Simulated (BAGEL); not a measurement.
**HF/STO-3G (density fitting with qzvpp-jkfit) run of CH4AlClO (SMILES C[O][AlH][Cl])**

What is the vertical singlet–triplet gap of CH4AlClO at HF/STO-3G (density fitting with qzvpp-jkfit)? 

The calculation is run with BAGEL 1.2.2.

5 further runs of the same task are left out: 1 that didn't finish, 4 set aside as unsound or not needed. Runs told in other sessions of the task aren't counted.

### Step 1. The molecule

CH4AlClO has 8 atoms, charge 0, and is taken as a singlet. As SMILES, `C[O][AlH][Cl]`. Geometry: relaxed at PBE0-D4/def2-TZVP. This is one conformer, not always the lowest.

Bond lengths: C1–O2 1.400 Å, O2–Al3 1.672 Å, Al3–Cl4 2.097 Å, C1–H5 1.094 Å, C1–H6 1.096 Å, C1–H7 1.094 Å, Al3–H8 1.563 Å. Angles: C1–O2–Al3 136.5°, O2–Al3–Cl4 118.9°, O2–C1–H5 109.9°, O2–C1–H6 112.3°, O2–C1–H7 109.8°, O2–Al3–H8 119.8°, Cl4–Al3–H8 121.3°, H5–C1–H6 108.3°, H5–C1–H7 108.0°, H6–C1–H7 108.3°.

### Step 2. A single-point energy at HF/STO-3G (density fitting with qzvpp-jkfit)

The input, input.json:

```json
{ "bagel" : [

{
  "title" : "molecule",
  "basis" : "sto-3g",
  "df_basis" : "qzvpp-jkfit",
  "angstrom" : true,
  "geometry" : [
    { "atom" : "C", "xyz" : [       0.132200,       1.250600,       0.263000 ] },
    { "atom" : "O", "xyz" : [       0.645300,       0.052000,      -0.246000 ] },
    { "atom" : "Al", "xyz" : [       0.103400,      -1.519700,      -0.426600 ] },
    { "atom" : "Cl", "xyz" : [      -1.829000,      -2.007800,       0.224400 ] },
    { "atom" : "H", "xyz" : [       0.118400,       2.012400,      -0.522500 ] },
    { "atom" : "H", "xyz" : [      -0.886500,       1.136200,       0.650000 ] },
    { "atom" : "H", "xyz" : [       0.770200,       1.612600,       1.075000 ] },
    { "atom" : "H", "xyz" : [       1.038000,      -2.593300,      -1.072900 ] }
  ]
},

{
  "title" : "hf"
},

{
  "title" : "print",
  "file" : "orbitals.molden",
  "orbitals" : true
}

]}
```

Command:

```bash
$ BAGEL_NUM_THREADS=1 BAGEL input.json > input.out
```

The program printed:

```text
* using 1 threads per process

  ===============================================================
  ===============================================================

  *** Geometry ***

  { "atom" : "C", "xyz" : [      0.249822,      2.363291,      0.496998 ] },
  { "atom" : "O", "xyz" : [      1.219440,      0.098266,     -0.464873 ] },
  { "atom" : "Al", "xyz" : [      0.195398,     -2.871817,     -0.806157 ] },
  { "atom" : "Cl", "xyz" : [     -3.456309,     -3.794192,      0.424055 ] },
  { "atom" : "H", "xyz" : [      0.223744,      3.802885,     -0.987382 ] },
  { "atom" : "H", "xyz" : [     -1.675242,      2.147107,      1.228322 ] },
  { "atom" : "H", "xyz" : [      1.455467,      3.047372,      2.031456 ] },
  { "atom" : "H", "xyz" : [      1.961536,     -4.900627,     -2.027487 ] },

  Number of auxiliary basis functions:      480

  Since a DF basis is specified, we compute 2- and 3-index integrals:
    o Being stored without compression. Storage requirement is 0.004 GB

  Number of basis functions:       32
  Number of electrons      :       48

    * METHOD: MOLECULE                             0.14

  *** RHF ***

  === Nuclear Repulsion ===
   196.0407733468

      * DIIS with orbital gradients will be used.

  === RHF iteration (sto-3g) ===
      0       -807.21075575          0.01552686           0.01
      1       -807.29168335          0.00465893           0.01
      2       -807.29851974          0.00093981           0.02
      3       -807.29891576          0.00014469           0.02
      4       -807.29892854          0.00003720           0.02
      5       -807.29892930          0.00000765           0.02
      6       -807.29892933          0.00000149           0.01
      7       -807.29892934          0.00000048           0.01
      8       -807.29892934          0.00000011           0.01
      9       -807.29892934          0.00000003           0.01
     10       -807.29892934          0.00000001           0.02
    * SCF iteration converged.

    * Permanent dipole moment:
           (   -0.804755,    -0.285287,     0.250238) a.u.

    * METHOD: HF                                   0.23

    * METHOD: PRINT                                0.00

  ===============================================================
```

It took 0.52 s on 1 thread of Arm Neoverse V2, shared host.

### Step 3. The triplet at the same level

The input, input.json:

```json
{ "bagel": [

{
  "title": "molecule",
  "basis": "sto-3g",
  "df_basis": "qzvpp-jkfit",
  "angstrom": true,
  "geometry": [
    { "atom": "C", "xyz": [       0.132200,       1.250600,       0.263000 ] },
    { "atom": "O", "xyz": [       0.645300,       0.052000,      -0.246000 ] },
    { "atom": "Al", "xyz": [       0.103400,      -1.519700,      -0.426600 ] },
    { "atom": "Cl", "xyz": [      -1.829000,      -2.007800,       0.224400 ] },
    { "atom": "H", "xyz": [       0.118400,       2.012400,      -0.522500 ] },
    { "atom": "H", "xyz": [      -0.886500,       1.136200,       0.650000 ] },
    { "atom": "H", "xyz": [       0.770200,       1.612600,       1.075000 ] },
    { "atom": "H", "xyz": [       1.038000,      -2.593300,      -1.072900 ] }
  ]
},

{ "title": "uhf", "nopen": 2 },

{ "title": "print", "file": "orbitals.molden", "orbitals": true }

]}
```

Command:

```bash
$ BAGEL_NUM_THREADS=1 BAGEL input.json > input.out
```

The program printed:

```text
* using 1 threads per process

  ===============================================================
  ===============================================================

  *** Geometry ***

  { "atom" : "C", "xyz" : [      0.249822,      2.363291,      0.496998 ] },
  { "atom" : "O", "xyz" : [      1.219440,      0.098266,     -0.464873 ] },
  { "atom" : "Al", "xyz" : [      0.195398,     -2.871817,     -0.806157 ] },
  { "atom" : "Cl", "xyz" : [     -3.456309,     -3.794192,      0.424055 ] },
  { "atom" : "H", "xyz" : [      0.223744,      3.802885,     -0.987382 ] },
  { "atom" : "H", "xyz" : [     -1.675242,      2.147107,      1.228322 ] },
  { "atom" : "H", "xyz" : [      1.455467,      3.047372,      2.031456 ] },
  { "atom" : "H", "xyz" : [      1.961536,     -4.900627,     -2.027487 ] },

  Number of auxiliary basis functions:      480

  Since a DF basis is specified, we compute 2- and 3-index integrals:
    o Being stored without compression. Storage requirement is 0.004 GB

  Number of basis functions:       32
  Number of electrons      :       48

    * METHOD: MOLECULE                             0.13

  *** Open-shell HF ***

  === Nuclear Repulsion ===
   196.0407733468

      * DIIS with orbital gradients will be used.

  === UHF iteration (sto-3g) ===
      0       -806.89068754          0.02730949           0.03
      1       -807.00061717          0.00988375           0.03
      2       -807.01778970          0.00396523           0.03
      3       -807.02136768          0.00158908           0.03
      4       -807.02225724          0.00026069           0.03
      5       -807.02232960          0.00012332           0.03
      6       -807.02236478          0.00005684           0.03
      7       -807.02237144          0.00001583           0.03
      8       -807.02237221          0.00000759           0.03
      9       -807.02237245          0.00000277           0.03
     10       -807.02237248          0.00000089           0.03
     11       -807.02237248          0.00000029           0.03
     12       -807.02237248          0.00000020           0.03
     13       -807.02237248          0.00000018           0.03
     14       -807.02237248          0.00000018           0.03
     15       -807.02237248          0.00000017           0.03
     16       -807.02237248          0.00000016           0.03
     17       -807.02237248          0.00000015           0.03
     18       -807.02237248          0.00000014           0.03
     19       -807.02237248          0.00000013           0.03
     20       -807.02237248          0.00000010           0.03
     21       -807.02237248          0.00000006           0.03
     22       -807.02237248          0.00000004           0.03
     23       -807.02237248          0.00000003           0.03
     24       -807.02237248          0.00000003           0.03
     25       -807.02237248          0.00000003           0.03
     26       -807.02237248          0.00000002           0.03
     27       -807.02237248          0.00000001           0.03
    * SCF iteration converged.

    * S^2 (UHF) is 2.0148

    * Permanent dipole moment:
           (   -1.484689,    -2.264406,     0.022767) a.u.

    * METHOD: UHF                                  0.91

    * METHOD: PRINT                                0.00

  ===============================================================
```

It took 1.2 s on 1 thread of Arm Neoverse V2, shared host.

### Step 4. What came out

At HF/STO-3G (density fitting with qzvpp-jkfit):

| quantity | value |
| --- | --- |
| singlet: total energy | -807.29893 Eh |
| singlet: dipole moment | 2.26 D |
| singlet: HOMO energy | -8.95 eV |
| singlet: LUMO energy | 8.52 eV |
| singlet: HOMO–LUMO gap | 17.47 eV |
| triplet: total energy | -807.02237 Eh |
| triplet: dipole moment | 6.88 D |
| triplet: ⟨S²⟩ | 2.015 |
| vertical energy of the triplet above the singlet | 7.525 eV |

What this shows: At this shape the triplet lies 7.53 eV (174 kcal/mol) above the singlet. In a minimal basis such a difference can be off by several eV, whatever the method.
